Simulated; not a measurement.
# CuPt2: one candidate structure

Aim: relax CuPt2 from this start, AlB2 type (P6/mmm, No. 191), and see where it ends.

Program: an electronic-structure code. Level of theory: DFT PBE, scalar-relativistic, plane waves, PAW. These are calculated values, not measurements.

## 1. The starting structure

It takes space group P6/mmm (No. 191, hexagonal). Conventional cell: a = 3.512 Å, b = 3.512 Å, c = 3.792 Å, α = 90.00°, β = 90.00°, γ = 120.00°. Around Cu (site symmetry 6/mmm) lie 12 Pt at 2.78 Å. Pt (site symmetry -6m2) is surrounded by 3 Pt at 2.03 Å.

As a file:

```
Cu Pt
1.0
     3.51198    0.00000    0.00000
    -1.75599    3.04147    0.00000
     0.00000    0.00000    3.79201
Cu Pt
1 2
Direct
  0.00000 0.00000 0.00000
  0.33333 0.66667 0.50000
  0.66667 0.33333 0.50000
```

## 2. Probe: one point at the start

input.yaml reads:

```yaml
crystal:
  lattice:
    - [3.5119829981, 0.0, 0.0]
    - [-1.7559914991, 3.041466494, 0.0]
    - [0.0, 0.0, 3.7920082206]
  atoms:
    - { symbol: Cu, position: [0.0, 0.0, 0.0] }
    - { symbol: Pt, position: [0.3333333333, 0.6666666667, 0.5] }
    - { symbol: Pt, position: [0.6666666667, 0.3333333333, 0.5] }
basis:
  ecutwfc: 420
kpoints:
  mp_grid: { grid: [6, 6, 6] }
hamiltonian:
  xc: pbe
scf:
  occupations: { method: gaussian, width: 0.1 }
  lower_state_search: "off"
output:
  forces: true
  stress: true
  eigenvalues: true
```

The run is started by

```
> dft run input.yaml --threads 1 --pin off --max-ram 2560MiB --backend cpu --events-out ev --progress --plain --runs-dir out
```

Standard output, cut to the lines that bear on the results:

```text
[...]
SCF converged after 9 iterations
Free energy (F): -31659.933917 eV
[...]
E sigma→0 (E₀):  -31659.927528 eV
Entropy (-TS):   -0.012777 eV (-4.259 meV/atom)
Fermi energy:    23.161040 eV
[...]
--- Forces (eV/Å), atoms counted from 1 ---
  atom   1  Cu     0.00000000     0.00000000     0.00000000
  atom   2  Pt     0.00000000     0.00000000     0.00000000
  atom   3  Pt     0.00000000    -0.00000000     0.00000000
[...]
--- Stress (GPa, compression-positive) ---
      248.188344      -0.000000       0.000000
       -0.000000     248.188344       0.000000
        0.000000       0.000000       9.269287
  P = ⅓ Tr σ = 168.5487 GPa (1685.487 kbar)
--- Band table (eV; the first three rows and the last of 28) ---
[...]
```

Run time: 2.8 s. Hardware: 1 thread of Intel Xeon Platinum 8375C at 2.90GHz (Ice Lake), shared host; peak memory 0.38 GiB.

Read-out: pressure 168.5 GPa, largest force 0.00 eV/Å, gap on this mesh none (metal). Stress or forces are large, so a loose relaxation on a coarse mesh comes first.

## 3. Rough relaxation on the coarse mesh

input.yaml, as its differences from that of step 2:

```diff
@@ -12,3 +12,3 @@
 kpoints:
-  mp_grid: { grid: [6, 6, 6] }
+  mp_grid: { grid: [6, 6, 4] }
 hamiltonian:
@@ -22 +22,6 @@
   eigenvalues: true
+relax:
+  adjacent_minimum: "off"
+  f_tol: 0.04
+  max_steps: 70
+  cell: { stress_tol: 0.4 }
```

The run is started by

```
> dft run input.yaml --threads 1 --pin off --max-ram 2560MiB --backend cpu --events-out ev --progress --plain --runs-dir out
```

Standard output:

```text
Warning: RAYON_NUM_THREADS=1 ignored (pool sized by the plan → 1); use --threads N
Engine: dft, x86_64-unknown-linux-gnu
Pseudopotentials: kind: paw
Pseudopotential: Cu, paw, valence charge 19, recommended cutoff 420 eV (normal), Cu.paw
Pseudopotential: Pt, paw, valence charge 18, recommended cutoff 420 eV (normal), Pt.paw
Functional definition: PBE
  parameter kappa = 0.804
  parameter beta = 0.06672455060314922
  exchange = pbe_x(kappa = kappa, mu = beta*pi^2/3)
  correlation = pbe_c(beta = beta)
Crystal: 3 atoms, lattice volume = 40.505 Å³
Basis set: ecut = 420 eV, 787 PW (Γ), exchange–correlation on 48×48×54 points (8 copies of the dense FFT grid, shifted against one another)
Bands: 33, of which v1, the nominal top of the filled ones, is band 28 counted from 1 (27 counted from 0)
Symmetry: 24 space group operations
Space group: P6/mmm (ITA 191), of the structure as read, at distance tolerance 3.4e-5 Å
k-points: 21 of 144
Non-local potential: Cu, projectors of the file, l = 0: 3, l = 1: 2, l = 2: 3, l = 3: 1
Non-local potential: Pt, projectors of the file, l = 0: 3, l = 1: 2, l = 2: 2, l = 3: 1
PAW form: soft (Blöchl's): semilocal exchange-correlation on the pseudo side does not see the compensation charge
PAW one-centre angular grid: Cu, 590 points (default); XC on 64 Gauss nodes
PAW one-centre angular grid: Pt, 590 points (default); XC on 64 Gauss nodes
Initial density: superposition of atomic densities (neutral atoms: chi_scale 0, normalization atom), corrected by the library's trained network
Initial wavefunctions: pseudopotential atomic-orbital guess
Functional: x = pbe(κ = 0.804, μ = 0.2195149727645171), c = pbe(β = 0.06672455060314922)
SCF iter   1: F=—  HF=-31660.068580 eV  |F-HF|=—  |Δ(HF+E_count)|=         —  Δρ=4.03e-2  dr2=6.36e-1  ethr=1.77e-3  ⟨swp⟩=5.5  Hψ=2720  notcnv=0
preconditioner: auto → Kerker (q_TF=auto, 2.871 Å⁻¹)  [metal: Δε(μ)=0.077 eV  Ē_g=10.242 eV  σ=0.100 eV  W_gap=0.37  n_scr=20 (ndim 8)  ℏωp=32.5 eV  f_vac=0.000  D(μ)=2.77/eV (n_scr^D=22)]
SCF iter   2: F=—  HF=-31659.969685 eV  |F-HF|=—  |Δ(HF+E_count)|=   9.89e-2  Δρ=2.04e-2  dr2=2.27e-1  ethr=1.16e-3  ⟨swp⟩=2.0  Hψ=930  notcnv=0  defer=14
SCF iter   3: F=—  HF=-31659.917649 eV  |F-HF|=—  |Δ(HF+E_count)|=   5.20e-2  Δρ=9.46e-3  dr2=3.41e-2  ethr=4.13e-4  ⟨swp⟩=2.5  Hψ=1104  notcnv=0  defer=15
SCF iter   4: F=—  HF=-31659.912989 eV  |F-HF|=—  |Δ(HF+E_count)|=   4.66e-3  Δρ=3.24e-3  dr2=3.84e-3  ethr=6.20e-5  ⟨swp⟩=1.9  Hψ=915  notcnv=0  defer=15
SCF iter   5: F=—  HF=-31659.912082 eV  |F-HF|=—  |Δ(HF+E_count)|=   9.07e-4  Δρ=1.47e-3  dr2=6.52e-4  ethr=6.98e-6  ⟨swp⟩=2.1  Hψ=961  notcnv=0  defer=15
SCF iter   6: F=—  HF=-31659.911967 eV  |F-HF|=—  |Δ(HF+E_count)|=   1.15e-4  Δρ=1.26e-3  dr2=2.29e-4  ethr=1.18e-6  ⟨swp⟩=2.0  Hψ=1111  notcnv=0  defer=15
SCF iter   7: F=—  HF=-31659.911901 eV  |F-HF|=—  |Δ(HF+E_count)|=   6.64e-5  Δρ=2.96e-4  dr2=1.52e-5  ethr=4.15e-7  ⟨swp⟩=1.0  Hψ=680  notcnv=0  defer=15
SCF iter   8: F=—  HF=-31659.911896 eV  |F-HF|=—  |Δ(HF+E_count)|=   4.55e-6  Δρ=6.05e-5  dr2=1.23e-6  ethr=2.75e-8  ⟨swp⟩=2.5  Hψ=1103  notcnv=0  defer=15
SCF iter   9: F=-31659.911896 eV  HF=-31659.911896 eV  |F-HF|=2.88e-8  |Δ(HF+E_count)|=   1.56e-7  Δρ=1.21e-5  dr2=6.90e-8  ethr=1.82e-10  ⟨swp⟩=6.1  Hψ=3125  notcnv=0
SCF 1 converged in 9 iterations: F = -31659.911896 eV  dr2 = 6.90e-8
relax step   1: F+E_penalty+E_count = -31659.91189586 eV  Δ(F+E_penalty+E_count) = +0.000e0 eV  max|allowed force component| = 6.785e-17 eV/Å  Δτ_max = 0.0000 Å  P = +169.167 GPa  Ω = 40.505 Å³  (9 SCF iters, dr2 threshold 1.00e-7 eV, accepted)
Crystal: 3 atoms, lattice volume = 44.594 Å³
Basis set: ecut = 420 eV, 865 PW (Γ), exchange–correlation on 48×48×54 points (8 copies of the dense FFT grid, shifted against one another)
Initial density: handed on by an earlier stage of this run
Initial wavefunctions: those handed on with the density
iter 1 solved again at ethr=5.47e-5 eV; its pass at ethr=3.10e-3 eV (dr2=3.01e-2 eV) is discarded
SCF iter   1: F=—  HF=-31664.750182 eV  |F-HF|=—  |Δ(HF+E_count)|=         —  Δρ=1.25e-2  dr2=2.97e-2  ethr=5.47e-5  ⟨swp⟩=1.7  Hψ=3851  notcnv=0
preconditioner: auto → Kerker (q_TF=auto, 2.825 Å⁻¹)  [metal: Δε(μ)=0.057 eV  Ē_g=9.298 eV  σ=0.100 eV  W_gap=0.30  n_scr=20 (ndim 8)  ℏωp=31.0 eV  f_vac=0.000  D(μ)=4.51/eV (n_scr^D=70)]
SCF iter   2: F=—  HF=-31664.747539 eV  |F-HF|=—  |Δ(HF+E_count)|=   2.64e-3  Δρ=6.69e-3  dr2=1.10e-2  ethr=5.40e-5  ⟨swp⟩=1.0  Hψ=693  notcnv=0
SCF iter   3: F=—  HF=-31664.745137 eV  |F-HF|=—  |Δ(HF+E_count)|=   2.40e-3  Δρ=1.18e-3  dr2=1.50e-3  ethr=1.99e-5  ⟨swp⟩=2.6  Hψ=1184  notcnv=0
SCF iter   4: F=—  HF=-31664.744838 eV  |F-HF|=—  |Δ(HF+E_count)|=   3.00e-4  Δρ=4.79e-4  dr2=5.62e-5  ethr=2.73e-6  ⟨swp⟩=1.7  Hψ=795  notcnv=0
SCF iter   5: F=—  HF=-31664.744812 eV  |F-HF|=—  |Δ(HF+E_count)|=   2.58e-5  Δρ=2.77e-4  dr2=2.52e-5  ethr=1.02e-7  ⟨swp⟩=2.0  Hψ=1268  notcnv=0
SCF iter   6: F=—  HF=-31664.744806 eV  |F-HF|=—  |Δ(HF+E_count)|=   5.62e-6  Δρ=5.40e-5  dr2=1.45e-6  ethr=4.58e-8  ⟨swp⟩=2.0  Hψ=955  notcnv=0
SCF iter   7: F=-31664.744806 eV  HF=-31664.744806 eV  |F-HF|=8.63e-8  |Δ(HF+E_count)|=   1.17e-7  Δρ=1.94e-5  dr2=2.94e-7  ethr=5.45e-10  ⟨swp⟩=5.4  Hψ=2971  notcnv=0
SCF 2 converged in 7 iterations: F = -31664.744806 eV  dr2 = 2.94e-7
relax step   2: F+E_penalty+E_count = -31664.74480618 eV  Δ(F+E_penalty+E_count) = -4.833e0 eV  max|allowed force component| = 1.727e-16 eV/Å  Δτ_max = 0.0000 Å  P = +92.224 GPa  Ω = 44.594 Å³  energy of the carried Pulay correction = -4.416e-3 eV  (7 SCF iters, dr2 threshold 3.00e-7 eV, accepted)
Crystal: 3 atoms, lattice volume = 48.256 Å³
Basis set: ecut = 420 eV, 913 PW (Γ), exchange–correlation on 48×48×54 points (8 copies of the dense FFT grid, shifted against one another)
iter 1 solved again at ethr=3.56e-5 eV; its pass at ethr=3.10e-3 eV (dr2=1.96e-2 eV) is discarded
SCF iter   1: F=—  HF=-31667.498524 eV  |F-HF|=—  |Δ(HF+E_count)|=         —  Δρ=9.66e-3  dr2=1.95e-2  ethr=3.56e-5  ⟨swp⟩=2.0  Hψ=4079  notcnv=0
preconditioner: auto → Kerker (q_TF=auto, 2.788 Å⁻¹)  [metal: Δε(μ)=0.055 eV  Ē_g=8.545 eV  σ=0.100 eV  W_gap=0.29  n_scr=20 (ndim 8)  ℏωp=29.8 eV  f_vac=0.000  D(μ)=5.14/eV (n_scr^D=70)]
SCF iter   2: F=—  HF=-31667.497640 eV  |F-HF|=—  |Δ(HF+E_count)|=   8.84e-4  Δρ=5.24e-3  dr2=7.08e-3  ethr=3.54e-5  ⟨swp⟩=1.0  Hψ=693  notcnv=0
SCF iter   3: F=—  HF=-31667.496605 eV  |F-HF|=—  |Δ(HF+E_count)|=   1.03e-3  Δρ=1.62e-3  dr2=1.75e-3  ethr=1.29e-5  ⟨swp⟩=2.9  Hψ=1339  notcnv=0
SCF iter   4: F=—  HF=-31667.496410 eV  |F-HF|=—  |Δ(HF+E_count)|=   1.95e-4  Δρ=5.19e-4  dr2=2.63e-4  ethr=3.17e-6  ⟨swp⟩=2.0  Hψ=749  notcnv=0
SCF iter   5: F=—  HF=-31667.496348 eV  |F-HF|=—  |Δ(HF+E_count)|=   6.22e-5  Δρ=1.10e-4  dr2=3.63e-6  ethr=4.78e-7  ⟨swp⟩=2.0  Hψ=908  notcnv=0
SCF iter   6: F=—  HF=-31667.496348 eV  |F-HF|=—  |Δ(HF+E_count)|=   2.72e-7  Δρ=3.57e-5  dr2=3.99e-7  ethr=6.61e-9  ⟨swp⟩=2.0  Hψ=1258  notcnv=0
SCF iter   7: F=-31667.496348 eV  HF=-31667.496348 eV  |F-HF|=5.83e-9  |Δ(HF+E_count)|=   2.72e-8  Δρ=7.79e-6  dr2=2.80e-8  ethr=5.45e-10  ⟨swp⟩=5.3  Hψ=2956  notcnv=0
SCF 3 converged in 7 iterations: F = -31667.496348 eV  dr2 = 2.80e-8
relax step   3: F+E_penalty+E_count = -31667.49634789 eV  Δ(F+E_penalty+E_count) = -2.752e0 eV  max|allowed force component| = 7.401e-17 eV/Å  Δτ_max = 0.0000 Å  P = +44.804 GPa  Ω = 48.256 Å³  energy of the carried Pulay correction = -8.201e-3 eV  (7 SCF iters, dr2 threshold 3.00e-7 eV, accepted)
[... from here on, the SCF cycles and remarks between the steps are left out ...]
relax step   4: F+E_penalty+E_count = -31668.90898611 eV  Δ(F+E_penalty+E_count) = -1.413e0 eV  max|allowed force component| = 4.318e-17 eV/Å  Δτ_max = 0.0000 Å  P = +14.250 GPa  Ω = 51.038 Å³  energy of the carried Pulay correction = -1.116e-2 eV  (7 SCF iters, dr2 threshold 3.00e-7 eV, accepted)
relax step   5: F+E_penalty+E_count = -31669.38958509 eV  Δ(F+E_penalty+E_count) = -4.806e-1 eV  max|allowed force component| = 6.785e-17 eV/Å  Δτ_max = 0.0000 Å  P = +3.526 GPa  Ω = 50.765 Å³  energy of the carried Pulay correction = -1.147e-2 eV  (7 SCF iters, dr2 threshold 3.00e-7 eV, accepted)
relax step   6: F+E_penalty+E_count = -31669.78244871 eV  Δ(F+E_penalty+E_count) = -3.929e-1 eV  max|allowed force component| = 8.018e-17 eV/Å  Δτ_max = 0.0000 Å  P = -1.599 GPa  Ω = 49.396 Å³  energy of the carried Pulay correction = -1.076e-2 eV  (7 SCF iters, dr2 threshold 3.00e-7 eV, accepted)
relax step   7: F+E_penalty+E_count = -31670.22538845 eV  Δ(F+E_penalty+E_count) = -4.429e-1 eV  max|allowed force component| = 9.252e-17 eV/Å  Δτ_max = 0.0000 Å  P = -3.875 GPa  Ω = 47.515 Å³  energy of the carried Pulay correction = -9.512e-3 eV  (7 SCF iters, dr2 threshold 3.00e-7 eV, accepted)
relax step   8: F+E_penalty+E_count = -31670.62951072 eV  Δ(F+E_penalty+E_count) = -4.041e-1 eV  max|allowed force component| = 9.869e-17 eV/Å  Δτ_max = 0.0000 Å  P = -3.566 GPa  Ω = 45.418 Å³  energy of the carried Pulay correction = -7.964e-3 eV  (6 SCF iters, dr2 threshold 3.00e-7 eV, accepted)
relax step   9: F+E_penalty+E_count = -31670.82212088 eV  Δ(F+E_penalty+E_count) = -1.926e-1 eV  max|allowed force component| = 2.961e-16 eV/Å  Δτ_max = 0.0000 Å  P = +1.569 GPa  Ω = 43.103 Å³  energy of the carried Pulay correction = -6.076e-3 eV  (6 SCF iters, dr2 threshold 3.00e-7 eV, accepted)
relax step  10: F+E_penalty+E_count = -31670.82080764 eV  Δ(F+E_penalty+E_count) = +1.313e-3 eV  max|allowed force component| = 9.869e-17 eV/Å  Δτ_max = 0.0000 Å  P = -2.331 GPa  Ω = 43.484 Å³  energy of the carried Pulay correction = -6.507e-3 eV  (6 SCF iters, dr2 threshold 3.00e-7 eV, rejected (line search))
relax step  11: F+E_penalty+E_count = -31670.82350767 eV  Δ(F+E_penalty+E_count) = -1.387e-3 eV  max|allowed force component| = 1.419e-16 eV/Å  Δτ_max = 0.0000 Å  P = +0.044 GPa  Ω = 43.215 Å³  energy of the carried Pulay correction = -6.218e-3 eV  (6 SCF iters, accepted)
relax step  12: F+E_penalty+E_count = -31671.18925292 eV  Δ(F+E_penalty+E_count) = -3.657e-1 eV  max|allowed force component| = 1.295e-16 eV/Å  Δτ_max = 0.0000 Å  P = +12.068 GPa  Ω = 43.215 Å³  stress off target by 1.80e1 GPa  SCF on the basis re-selected at this cell (its energy is not comparable with the rows above)  (7 SCF iters)
relax step  13: F+E_penalty+E_count = -31671.31280812 eV  Δ(F+E_penalty+E_count) = -1.236e-1 eV  max|allowed force component| = 3.454e-16 eV/Å  Δτ_max = 0.0000 Å  P = +4.156 GPa  Ω = 44.476 Å³  energy of the carried Pulay correction = -9.262e-4 eV  (6 SCF iters, dr2 threshold 3.00e-7 eV, accepted)
relax step  14: F+E_penalty+E_count = -31671.33743274 eV  Δ(F+E_penalty+E_count) = -2.462e-2 eV  max|allowed force component| = 9.252e-17 eV/Å  Δτ_max = 0.0000 Å  P = +1.142 GPa  Ω = 45.023 Å³  energy of the carried Pulay correction = -1.405e-3 eV  (6 SCF iters, dr2 threshold 3.00e-7 eV, accepted)
relax step  15: F+E_penalty+E_count = -31671.33793582 eV  Δ(F+E_penalty+E_count) = -5.031e-4 eV  max|allowed force component| = 1.727e-16 eV/Å  Δτ_max = 0.0000 Å  P = -0.299 GPa  Ω = 45.360 Å³  energy of the carried Pulay correction = -1.689e-3 eV  (6 SCF iters, dr2 threshold 3.00e-7 eV, accepted)
relax step  16: F+E_penalty+E_count = -31671.33814152 eV  Δ(F+E_penalty+E_count) = -2.057e-4 eV  max|allowed force component| = 2.776e-16 eV/Å  Δτ_max = 0.0000 Å  P = -0.005 GPa  Ω = 45.286 Å³  energy of the carried Pulay correction = -1.628e-3 eV  (6 SCF iters, dr2 threshold 3.00e-7 eV, accepted)
iter 1 solved again at ethr=3.02e-8 eV; its pass at ethr=3.10e-3 eV (dr2=1.66e-5 eV) is discarded
SCF iter   1: F=—  HF=-31671.338525 eV  |F-HF|=—  |Δ(HF+E_count)|=         —  Δρ=7.18e-4  dr2=6.21e-6  ethr=3.02e-8  ⟨swp⟩=3.0  Hψ=4326  notcnv=0
preconditioner: auto → none  [metal: Δε(μ)=0.041 eV  Ē_g=8.630 eV  σ=0.100 eV  W_gap=0.22  n_scr=8 (ndim 8)  ℏωp=30.7 eV  f_vac=0.000  D(μ)=3.05/eV (n_scr^D=32)]
SCF iter   2: F=—  HF=-31671.339046 eV  |F-HF|=—  |Δ(HF+E_count)|=   5.21e-4  Δρ=3.58e-4  dr2=1.52e-6  ethr=1.13e-8  ⟨swp⟩=1.1  Hψ=695  notcnv=0
SCF iter   3: F=—  HF=-31671.339211 eV  |F-HF|=—  |Δ(HF+E_count)|=   1.65e-4  Δρ=2.97e-5  dr2=1.14e-7  ethr=2.77e-9  ⟨swp⟩=2.2  Hψ=1026  notcnv=0
SCF iter   4: F=—  HF=-31671.339212 eV  |F-HF|=—  |Δ(HF+E_count)|=   5.44e-7  Δρ=4.77e-6  dr2=2.62e-9  ethr=2.08e-10  ⟨swp⟩=2.0  Hψ=1192  notcnv=0
iter 5 did not close the SCF: its close was put off for the readings that it lacked (scf_convergence_deferred on its scf_iter line)
SCF iter   5: F=-31671.339212 eV  HF=-31671.339212 eV  |F-HF|=2.18e-11  |Δ(HF+E_count)|=   1.30e-8  Δρ=4.11e-7  dr2=4.38e-11  ethr=4.76e-12  ⟨swp⟩=2.6  Hψ=1091  notcnv=0
SCF iter   6: F=-31671.339212 eV  HF=-31671.339212 eV  |F-HF|=2.18e-11  |Δ(HF+E_count)|=  1.46e-11  Δρ=1.06e-7  dr2=2.72e-12  ethr=1.00e-12  ⟨swp⟩=2.2  Hψ=2035  notcnv=0
SCF 17 converged in 6 iterations: F = -31671.339212 eV  dr2 = 2.72e-12
relax step  17: F+E_penalty+E_count = -31671.33921193 eV  Δ(F+E_penalty+E_count) = -1.070e-3 eV  max|allowed force component| = 1.295e-16 eV/Å  Δτ_max = 0.0000 Å  P = -0.069 GPa  Ω = 45.286 Å³  stress off target by 9.00e-2 GPa  SCF on the basis re-selected at this cell (its energy is not comparable with the rows above)  (6 SCF iters)
basis re-selected at this cell: Δ(F+E_penalty+E_count) = -1.070e-3 eV, ΔP = -0.064 GPa vs the last step (what re-selecting the basis moved, of the pressure what is left beyond the Pulay correction that the steps carried, after the strain that the cell walked since its last selection, with what the two solves' SCF thresholds leave and, on support functions, any second-order correction that the steps lacked; it is no measure of the basis error at this ecutwfc). This SCF's stress stands 9.00e-2 GPa from its target on what of the cell is left free (relax.cell.stress_tol is 4.00e-1 GPa) and its largest allowed force component is 1.30e-16 eV/Å (relax.f_tol is 4.00e-2 eV/Å): within both
SCF converged after 6 iterations
Free energy (F): -31671.339212 eV
Harris-Foulkes:  -31671.339212 eV  (|F-HF|=2.18e-11)
Internal energy: -31671.323959 eV  (E = F + TS)
E sigma→0 (E₀):  -31671.331585 eV
Entropy (-TS):   -0.015253 eV (-5.084 meV/atom)
Fermi energy:    19.444787 eV
--- Per-component energies (eV) ---
  E_band       = -688.686615
  E_kinetic    = 1574.566816
  E_local      = -7453.560046  (includes V_loc(G=0)·N_el)
  E_nonlocal   = 794.059050
  E_hartree    = 3076.977721
  E_xc         = -612.184853
  E_vxc        = -719.932809  (∫ρ·V_xc dr)
  E_paw        = -20575.490336  (= ΣΔE_a)
  E_vpaw       = -1037.775546  (= ΣTr[D̂ρ^β])
  E_aug_tail   = 0.000645  (compensation charges beyond the density's cutoff)
  E_ewald      = -8475.692954
  E_smearing   = -0.015253  (= −TS)
  E_closure    = 0.000000  (closes the sum)
  Σ components = -31671.339212   (vs F -31671.339212, Δ=0.00e0)
--- Forces (eV/Å), atoms counted from 1 ---
  atom   1  Cu     0.00000000    -0.00000000     0.00000000
  atom   2  Pt     0.00000000     0.00000000     0.00000000
  atom   3  Pt    -0.00000000    -0.00000000    -0.00000000
  max |Σ_I F_I| component: 1.95e-29 eV/Å
--- Stress (GPa, compression-positive) ---
       -0.090020       0.000000       0.000000
        0.000000      -0.090020      -0.000000
        0.000000      -0.000000      -0.026489
  P = ⅓ Tr σ = -0.0688 GPa (-0.688 kbar)
--- Band table (eV; the first three rows and the last of 21) ---
  k-point 0: bands = ["-92.5208", "-78.8805", "-78.8310", "-49.9389", "-49.8756", "-49.8756", "-33.3156", "-33.3156", "-32.9388", "-32.9388", "-32.8326", "-32.7605", "10.2242", "13.5870", "14.6044", "15.3363", "15.3363", "15.6657", "15.6657", "16.6753", "17.1121", "17.1121", "17.5614", "17.5614", "17.6611", "17.6611", "19.3783", "19.3783", "23.6650", "24.9454", "24.9454", "26.2617", "26.3809"]
  k-point 1: bands = ["-92.5193", "-78.8695", "-78.8203", "-49.9577", "-49.8739", "-49.8739", "-33.2942", "-33.2942", "-33.0437", "-32.9616", "-32.9211", "-32.9211", "11.6804", "14.9585", "14.9585", "15.0937", "15.3408", "15.3408", "16.3430", "16.3430", "17.1795", "17.2804", "17.2804", "17.4101", "17.9051", "17.9051", "18.5672", "18.5672", "24.3282", "26.7028", "26.8565", "27.1778", "27.1778"]
  k-point 2: bands = ["-92.5179", "-78.8585", "-78.8096", "-49.9765", "-49.8723", "-49.8723", "-33.2727", "-33.2727", "-33.2501", "-33.1585", "-32.9035", "-32.9035", "13.4873", "13.9500", "13.9500", "15.3867", "15.3867", "16.4162", "16.4162", "16.4348", "16.4866", "16.4866", "18.0028", "18.0028", "18.5305", "18.5305", "19.2839", "20.9558", "22.3258", "27.6041", "28.1007", "28.9419", "28.9419"]
  k-point 20: bands = ["-92.5179", "-78.8341", "-78.8341", "-49.9765", "-49.8723", "-49.8723", "-33.3124", "-33.2043", "-33.2043", "-33.0894", "-33.0894", "-32.8625", "13.1822", "14.3711", "14.8250", "14.8250", "15.1839", "15.1839", "16.4001", "16.4001", "17.3291", "17.3291", "17.4685", "18.1218", "19.7562", "19.7562", "19.8962", "20.6141", "23.3699", "23.3699", "24.6176", "24.6228", "24.6228"]
--- Relaxed structure (15 steps of the walk, 14 accepted, 2 SCFs on fresh bases) ---
  F+E_penalty+E_count = -31671.33921193 eV   max|allowed force component| = 1.295e-16 eV/Å   (the final SCF, on the basis selected at the relaxed cell)
  cell:  # Å, volume = 45.2863 Å³
    - [4.447659891094175, 3.655847126948665e-11, 0.0]
    - [-2.2238299455787485, 3.8517864530624064, 0.0]
    - [0.0, 0.0, 2.643464841241087]
  atoms:
    - { symbol: Cu, position: [-2.7968597117985045e-36, -5.738593588151145e-35, 0.0] }
    - { symbol: Pt, position: [0.33333333333333337, 0.6666666666666666, 0.5000000000000001] }
    - { symbol: Pt, position: [0.6666666666666667, 0.33333333333333326, 0.5000000000000001] }
```

It took 34 s on 1 thread of Intel Xeon Platinum 8375C at 2.90GHz (Ice Lake), shared host; peak memory 0.4 GiB.

Step by step:

| step | E - E(step 1) (eV/cell) | largest force component (eV/Å) | pressure (GPa) | volume (Å³) |
| --- | --- | --- | --- | --- |
| 1 | 0.0000 | 0.0000 | 169.17 | 40.50 |
| 2 | -4.8329 | 0.0000 | 92.22 | 44.59 |
| 3 | -7.5845 | 0.0000 | 44.80 | 48.26 |
| 4 | -8.9971 | 0.0000 | 14.25 | 51.04 |
| 5 | -9.4777 | 0.0000 | 3.53 | 50.77 |
| 6 | -9.8706 | 0.0000 | -1.60 | 49.40 |
| 7 | -10.3135 | 0.0000 | -3.87 | 47.52 |
| 8 | -10.7176 | 0.0000 | -3.57 | 45.42 |
| 9 | -10.9102 | 0.0000 | 1.57 | 43.10 |
| 10 | -10.9089 | 0.0000 | -2.33 | 43.48 |
| 11 | -10.9116 | 0.0000 | 0.04 | 43.22 |
| 12 | -11.2774 | 0.0000 | 12.07 | 43.22 |
| 13 | -11.4009 | 0.0000 | 4.16 | 44.48 |
| 14 | -11.4255 | 0.0000 | 1.14 | 45.02 |
| 15 | -11.4260 | 0.0000 | -0.30 | 45.36 |
| 16 | -11.4262 | 0.0000 | -0.01 | 45.29 |
| 17 | -11.4273 | 0.0000 | -0.07 | 45.29 |

Step 1 is the start. Steps 12, 17 each repeat the geometry before them on a plane-wave basis chosen anew, so the energy can jump there without any move. Step 10 was tried and not accepted.

|  | before | after | change |
| --- | --- | --- | --- |
| a (Å) | 3.512 | 4.448 | +26.6 % |
| b (Å) | 3.512 | 4.448 | +26.6 % |
| c (Å) | 3.792 | 2.643 | -30.3 % |
| volume (Å³/atom) | 13.50 | 15.10 | +11.8 % |
| shortest distance (Å) | 2.028 | 2.568 | +26.6 % |
| space group (0.01 Å) | P6/mmm | P6/mmm | same |

The run keeps the 24 symmetry operations of the start, so it could not have lowered the symmetry.

(Part 1 of 2 ends here.)
